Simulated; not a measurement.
# GdSe: the cost of one run

Computed with the Python package of the program. The levels of theory stand in the script.

## Step 1: The system

The structure is cubic, space group Fm-3m (No. 225). Conventional cell: a = 5.771 Å, b = 5.771 Å, c = 5.771 Å, α = 90.00°, β = 90.00°, γ = 90.00°. Gd (site symmetry m-3m) is surrounded by 6 Se at 2.89 Å. Around Se (site symmetry m-3m) lie 6 Gd at 2.89 Å.

Input file gdse.vasp:

```text
GdSe
1.0
   0.00000000    2.88550000    2.88550000
   2.88550000    0.00000000    2.88550000
   2.88550000    2.88550000    0.00000000
Gd Se
1 1
Direct
   0.00000000    0.00000000    0.00000000
   0.50000000    0.50000000    0.50000000
```

## Step 2: The script

File xc_gdse.py:

```python
"""One structure of GdSe under several functionals."""

import dft as az
from ase.io import read

ECUT = 260
SMEARING = "fermi_dirac"
SCF_TOL = 1e-09

atoms = read("gdse.vasp", format="vasp")
gdse = az.Crystal.from_ase(atoms).moments(Gd=7)

setup = (
    gdse.calculation()
    .pseudopotentials("paw")
    .basis(ECUT, xc_grid=2)
    .kpoints(4)
    .occupations(SMEARING)
    .spin("collinear")
    .scf(tolerance=SCF_TOL)
    .stress()
)

rows = []
for value in ["lda", "r2scan", "pbe", "blyp"]:
    report = setup.functional(value).run().report
    rows.append((value, report["free_energy_ev"] / len(report["lattice"]["sites"]), report["n_iterations"], sum(report["stress_gpa"][i][i] for i in range(3)) / 3, report["magnetization_mub"], report["n_kpoints"]))

print("  functional   F/atom (eV)    iterations       P (GPa)  moment (muB)      k-points")
for row in rows:
    print(f"{str(row[0]):>12s}  {row[1]:12.5f}  {row[2]:12d}  {row[3]:12.3f}  {row[4]:12.3f}  {row[5]:12d}")
```

## Step 3: Launch

The run is started by

```bash
$ python xc_gdse.py
```

Q: Estimate wall time and peak memory on 1 thread of AMD EPYC 9R14 (Zen 4), shared host.

About 7.4 s, with a peak of 0.52 GiB.
